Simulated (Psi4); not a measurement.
# HF/def2-SV(P) (core potential, sweep point 1) run of HI (hydrogen iodide)

Aim: the vertical electron affinity of HI (hydrogen iodide) at HF/def2-SV(P) (core potential, sweep point 1), from 2 runs. 

The results are computed with Psi4 1.11.

## (1) The molecule

The species is HI (2 atoms), meant as a singlet with charge 0. SMILES: `I`. Geometry: relaxed at PBE0-D4/def2-TZVP.

Bond lengths: I1–H2 1.610 Å.

## (2) A single-point energy at HF/def2-SV(P) (core potential, sweep point 1)

input.inp

```
memory 1600 MB

molecule geom {
  I     -0.683900     0.245800    -0.346200
  H      0.683900    -0.245800     0.346200
  units angstrom
  symmetry c1
}

set basis def2-SV(P)
set reference rhf
set puream true
set scf_type pk

E, wfn = energy("hf", return_wfn=True)
print_variables()
```

Started as:

```bash
$ psi4 -i input.inp -o input.out -n 1
```

input.out (excerpt; [...] marks lines left out):

```text
[...]
    !!!  WARNING: ECP capability is in beta. Please check occupations closely.  !!!
[...]
  Running in c1 symmetry.
[...]
  Nuclear repulsion =    8.217251164594737
[...]
  Multiplicity = 1
[...]
  Nalpha       = 13
  Nbeta        = 13
[...]
    Number of basis functions: 28
[...]
   @RHF iter   1:  -297.16724885520466   -3.61709e+00   1.11421e-02 DIIS/ADIIS
[...]
   @RHF iter   7:  -297.22607870273498   -6.75840e-09   2.87948e-07 DIIS
[...]
    Orbital Energies [Eh]
    ---------------------
    Doubly Occupied:
       1A     -7.748015     2A     -5.605330     3A     -5.591886
       4A     -5.591886     5A     -2.301529     6A     -2.294667
       7A     -2.294667     8A     -2.281291     9A     -2.281291
      10A     -0.916141    11A     -0.532651    12A     -0.384531
      13A     -0.384531
[...]
  @RHF Final Energy:  -297.22607870273498
   => Energetics <=
    Nuclear Repulsion Energy =              8.2172511645947370
    One-Electron Energy =                -534.4698169915415065
    Two-Electron Energy =                 229.0264871242118261
    Total Energy =                       -297.2260787027349807
[...]
 Multipole Moments:
 ------------------------------------------------------------------------------------
     Multipole            Electronic (a.u.)      Nuclear  (a.u.)        Total (a.u.)
 ------------------------------------------------------------------------------------
 L = 1.  Multiply by 2.5417464519 to convert [e a0] to [Debye]
 Dipole X            :         -0.0000005           -0.0000000           -0.0000005
 Dipole Y            :          0.0000003            0.0000000            0.0000003
 Dipole Z            :         -2.1616349            2.4191337            0.2574989
 Magnitude           :                                                    0.2574989
[...]
```

Wall time 1.6 s (1 thread of AMD EPYC 9R45 (Zen 5), shared host); peak memory 0.18 GiB.

## (3) The doublet anion

hi.in

```
memory 1.6 GB

molecule molecule1 {
  -1 2
  I     -0.683900     0.245800    -0.346200
  H      0.683900    -0.245800     0.346200
  symmetry c1
}

set basis def2-SV(P)
set reference uhf
set puream true
set scf_type pk
set maxiter 150

e = energy("scf")
```

Started as:

```bash
$ psi4 hi.in hi.out -n 1
```

hi.out (excerpt; [...] marks lines left out):

```text
[...]
    !!!  WARNING: ECP capability is in beta. Please check occupations closely.  !!!
[...]
  Running in c1 symmetry.
[...]
  Nuclear repulsion =    8.217251164594737
[...]
  Multiplicity = 2
[...]
  Nalpha       = 14
  Nbeta        = 13
[...]
    Number of basis functions: 28
[...]
   @UHF iter   1:  -297.00023832556735   -3.45008e+00   1.58371e-02 ADIIS/DIIS
[...]
   @UHF iter   9:  -297.14769421074487   -1.75985e-08   5.26491e-07 DIIS
[...]
   @S^2 Observed:                7.565921575E-01
[...]
    Orbital Energies [Eh]
    ---------------------
    Alpha Occupied:
       1A     -7.468703     2A     -5.322242     3A     -5.314166
       4A     -5.314166     5A     -2.018702     6A     -2.012638
       7A     -2.012638     8A     -2.006019     9A     -2.006019
      10A     -0.658609    11A     -0.306231    12A     -0.137671
      13A     -0.137671    14A      0.059838
    Alpha Virtual:
      15A      0.645226    16A      0.702480    17A      0.794961
      18A      0.794961    19A      0.847649    20A      0.847649
      21A      0.861617    22A      0.861617    23A      0.892636
      24A      1.187721    25A     19.397630    26A     19.397630
[...]
  @UHF Final Energy:  -297.14769421074487
   => Energetics <=
    Nuclear Repulsion Energy =              8.2172511645947370
    One-Electron Energy =                -541.5286978925212225
    Two-Electron Energy =                 236.1637525171816208
    Total Energy =                       -297.1476942107449304
  UHF NO Occupations:
  HONO-2 :   12  A 1.9998941
  HONO-1 :   13  A 1.9969674
[...]
 Multipole Moments:
 ------------------------------------------------------------------------------------
     Multipole            Electronic (a.u.)      Nuclear  (a.u.)        Total (a.u.)
 ------------------------------------------------------------------------------------
 L = 1.  Multiply by 2.5417464519 to convert [e a0] to [Debye]
 Dipole X            :          0.0000000           -0.0000000            0.0000000
 Dipole Y            :         -0.0000000            0.0000000           -0.0000000
 Dipole Z            :         -3.1410605            2.4191337           -0.7219268
 Magnitude           :                                                    0.7219268
[...]
```

Run time: 1.6 s. Hardware: 1 thread of AMD EPYC 9R45 (Zen 5), shared host; peak memory 0.19 GiB.

## (4) Outcome

Level: HF/def2-SV(P) (core potential, sweep point 1).

```
                                         quantity          value
                         singlet HI: total energy  -297.22608 Eh
                        singlet HI: dipole moment         0.65 D
                          singlet HI: HOMO energy      -10.46 eV
                          singlet HI: LUMO energy        2.63 eV
                        singlet HI: HOMO–LUMO gap       13.10 eV
                      doublet anion: total energy  -297.14769 Eh
doublet anion: HOMO energy (highest over α and β)        1.63 eV
 doublet anion: LUMO energy (lowest over α and β)       10.76 eV
                              doublet anion: ⟨S²⟩          0.757
vertical electron affinity (to the doublet anion)      -2.133 eV
```

In words: The anion lies 2.13 eV (206 kJ/mol) above the neutral: the electron isn't bound at this level, and such a value depends on the basis. Without diffuse functions anions come out too high. Hartree–Fock misses the correlation that binds many anions. The HOMO (doublet anion) lies at positive energy, 1.63 eV: the electron is unbound at this level or held by a compact basis; values depend on the basis.
